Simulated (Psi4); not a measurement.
**[CuCl2]− (SMILES [Cl][Cu-][Cl]): CCSD/def2-SVPD**

Aim: the energy change on altering one bond length of [CuCl2]− at CCSD/def2-SVPD, from 2 runs. 

Program for the calculation: Psi4 1.11.

8 further runs of the same task are left out: 8 that didn't finish.

## (1) The system as given

The species is [CuCl2]− (3 atoms), meant as a singlet with charge -1. SMILES: `[Cl][Cu-][Cl]`. Geometry: a GFN2-xTB relaxation, a rough one for these elements and not checked as a minimum.

Bond lengths: Cu1–Cl2 2.083 Å, Cu1–Cl3 2.085 Å. Angles: Cl2–Cu1–Cl3 179.8°.

## (2) The energy at CCSD/def2-SVPD

The input, job.in:

```
memory 1600 mb

molecule system {
  -1 1
  Cu     0.002530     0.001450     0.000550
  Cl    -0.016800    -0.020410     2.083530
  Cl     0.014270     0.018960    -2.084090
  symmetry c1
  no_reorient
  no_com
}

set {
  basis           def2-SVPD
  puream          true
  e_convergence   1e-09
  d_convergence   1e-08
  scf_type        pk
  num_frozen_docc 15
}

energy_value, wavefunction = energy("ccsd", return_wfn=True)
```

Command:

```
$ psi4 job.in job.out -n 1
```

job.out:

```text
[...]
  Running in c1 symmetry.
[...]
  Nuclear repulsion =  287.065732134650204
[...]
  Multiplicity = 1
[...]
  Nalpha       = 32
  Nbeta        = 32
[...]
    Number of basis functions: 88
[...]
   @RHF iter   1: -2555.50389684565016   -1.22524e+00   2.43229e-02 DIIS/ADIIS
[...]
   @RHF iter  13: -2557.62332144435550   -8.18545e-12   3.81098e-09 DIIS
[...]
    Orbital Energies [Eh]
    ---------------------
    Doubly Occupied:
       1A   -328.623582     2A   -104.569296     3A   -104.569196
       4A    -40.664370     5A    -35.474988     6A    -35.474988
       7A    -35.472901     8A    -10.329397     9A    -10.329314
      10A     -7.803699    11A     -7.803613    12A     -7.802487
      13A     -7.802487    14A     -7.802406    15A     -7.802406
      16A     -4.854662    17A     -3.173583    18A     -3.164983
      19A     -3.164983    20A     -0.850165    21A     -0.840828
      22A     -0.364575    23A     -0.358789    24A     -0.358788
      25A     -0.329572    26A     -0.329572    27A     -0.268402
      28A     -0.253653    29A     -0.253652    30A     -0.224322
      31A     -0.221218    32A     -0.221218
[...]
  @RHF Final Energy: -2557.62332144435550
   => Energetics <=
    Nuclear Repulsion Energy =            287.0657321346502044
    One-Electron Energy =               -4146.2619187343116209
    Two-Electron Energy =                1301.5728651553054078
    Total Energy =                      -2557.6233214443559518
[...]
 Multipole Moments:
 ------------------------------------------------------------------------------------
     Multipole            Electronic (a.u.)      Nuclear  (a.u.)        Total (a.u.)
 ------------------------------------------------------------------------------------
 L = 1.  Multiply by 2.5417464519 to convert [e a0] to [Debye]
 Dipole X            :         -0.0527856            0.0573721            0.0045865
 Dipole Y            :         -0.0302573            0.0328812            0.0026240
 Dipole Z            :         -0.0102375            0.0121509            0.0019134
 Magnitude           :                                                    0.0056198
[...]
      * MP2 total energy                      = -2558.338311757292558
[...]
      * CCSD total energy                     = -2558.310573695682251
[...]
```

It took 53 s on 1 thread of Intel Xeon 6975P-C (Granite Rapids), shared host; peak memory 0.53 GiB.

## (3) The distorted shape, same level

The input, input.json:

```json
{
 "schema_name": "qcschema_input",
 "schema_version": 1,
 "molecule": {
  "schema_name": "qcschema_molecule",
  "schema_version": 2,
  "symbols": ["Cu", "Cl", "Cl"],
  "geometry": [0.03400373, 0.03578763, -3.14790956, -0.0317474, -0.03856931, 3.93730107, 0.05618912, 0.06887674, -7.08730823],
  "molecular_charge": -1,
  "molecular_multiplicity": 1,
  "fix_symmetry": "c1"
 },
 "driver": "energy",
 "model": {
  "method": "ccsd",
  "basis": "def2-SVPD"
 },
 "keywords": {
  "puream": true,
  "e_convergence": 1e-09,
  "d_convergence": 1e-08,
  "scf_type": "pk",
  "num_frozen_docc": 15
 }
}
```

Command:

```
$ psi4 --qcschema input.json -n 1 --memory 1600MB
```

stdout:

```text
[...]
  Running in c1 symmetry.
[...]
  Nuclear repulsion =  220.926338959101400
[...]
  Multiplicity = 1
[...]
  Nalpha       = 32
  Nbeta        = 32
[...]
    Number of basis functions: 88
[...]
   @RHF iter   1: -2555.62793240215069   -2.18049e+00   2.32343e-02 DIIS/ADIIS
[...]
   @RHF iter  15: -2557.58159173599461   -1.81899e-12   2.87673e-09 DIIS
[...]
    Orbital Energies [Eh]
    ---------------------
    Doubly Occupied:
       1A   -328.686130     2A   -104.616236     3A   -104.521746
       4A    -40.723489     5A    -35.534906     6A    -35.534906
       7A    -35.532299     8A    -10.376404     9A    -10.279495
      10A     -7.850745    11A     -7.849316    12A     -7.849316
      13A     -7.753117    14A     -7.752859    15A     -7.752859
      16A     -4.922232    17A     -3.240083    18A     -3.236546
      19A     -3.236546    20A     -0.891793    21A     -0.777010
      22A     -0.416043    23A     -0.414328    24A     -0.414328
      25A     -0.402843    26A     -0.402843    27A     -0.296374
      28A     -0.283307    29A     -0.283307    30A     -0.198092
      31A     -0.195398    32A     -0.195398
[...]
  @RHF Final Energy: -2557.58159173599461
   => Energetics <=
    Nuclear Repulsion Energy =            220.9263389591014004
    One-Electron Energy =               -4012.1752727889379457
    Two-Electron Energy =                1233.6673420938420804
    Total Energy =                      -2557.5815917359941523
[...]
 Multipole Moments:
 ------------------------------------------------------------------------------------
     Multipole            Electronic (a.u.)      Nuclear  (a.u.)        Total (a.u.)
 ------------------------------------------------------------------------------------
 L = 1.  Multiply by 2.5417464519 to convert [e a0] to [Debye]
 Dipole X            :         -0.0701205            0.0244558           -0.0456647
 Dipole Y            :         -4.2364782            1.3189379           -2.9175403
 Dipole Z            :          0.0000000            0.0000000            0.0000000
 Magnitude           :                                                    2.9178977
[...]
      * MP2 total energy                      = -2558.269619984654582
[...]
      * CCSD total energy                     = -2558.249608590598655
[...]
```

The result, in JSON:

```text
{
 "driver": "energy",
 "model": {
  "method": "ccsd",
  "basis": "def2-SVPD"
 },
 "success": true,
 "return_result": -2558.2496085905987,
 "properties": {
  "calcinfo_nbasis": 88,
  "calcinfo_nmo": 88,
  "calcinfo_nalpha": 32,
  "calcinfo_nbeta": 32,
  "calcinfo_natom": 3,
  "nuclear_repulsion_energy": 220.9263389591014,
  "return_energy": -2558.2496085905987,
  "scf_one_electron_energy": -4012.175272788938,
  "scf_two_electron_energy": 1233.667342093842,
  "scf_dipole_moment": [-0.04566467514098918, -2.9175403094320895, 4.619874087128145e-15],
  "scf_total_energy": -2557.5815917359946,
  "scf_iterations": 15,
  "mp2_same_spin_correlation_energy": -0.22446160348571287,
  "mp2_opposite_spin_correlation_energy": -0.46356664517029,
  "mp2_singles_energy": -1.4620554186839065e-27,
  "mp2_doubles_energy": -0.6880282486560029,
  "mp2_correlation_energy": -0.6880282486560029,
  "mp2_total_energy": -2558.2696199846546,
  "ccsd_same_spin_correlation_energy": -0.19718739479730152,
  "ccsd_opposite_spin_correlation_energy": -0.470829459802798,
  "ccsd_singles_energy": 0.0,
  "ccsd_doubles_energy": -0.6680168546000995,
  "ccsd_correlation_energy": -0.6680168546000993,
  "ccsd_total_energy": -2558.2496085905987,
  "ccsd_iterations": 22
 }
}
```

Run time: 45 s. Hardware: 1 thread of Intel Xeon 6975P-C (Granite Rapids), shared host; peak memory 0.53 GiB.

## (4) Outcome

Level: CCSD/def2-SVPD, 15 core orbitals frozen.

| quantity | value |
| --- | --- |
| first shape: total energy | -2558.31057 Eh |
| first shape: HOMO energy (Hartree–Fock orbitals) | -6.02 eV |
| first shape: LUMO energy (Hartree–Fock orbitals) | 4.97 eV |
| first shape: HOMO–LUMO gap (to an unbound level, set by the basis) | 10.99 eV |
| first shape: correlation energy (15 core orbitals frozen) | -687.3 mEh |
| first shape: T1 diagnostic | 0.024 |
| distorted shape: total energy | -2558.24961 Eh |
| distorted shape: HOMO energy (Hartree–Fock orbitals) | -5.32 eV |
| distorted shape: LUMO energy (Hartree–Fock orbitals) | 3.89 eV |
| distorted shape: HOMO–LUMO gap (to an unbound level, set by the basis) | 9.20 eV |
| distorted shape: correlation energy (15 core orbitals frozen) | -668.0 mEh |
| distorted shape: T1 diagnostic | 0.024 |
| energy change with the Cu1–Cl2 bond stretched from 2.083 to 3.750 Å | 1.659 eV |

With the Cu1–Cl2 bond stretched from 2.083 to 3.750 Å the energy rises by 1.66 eV (160 kJ/mol). The first shape isn't relaxed at this level, so the change isn't measured from a minimum.
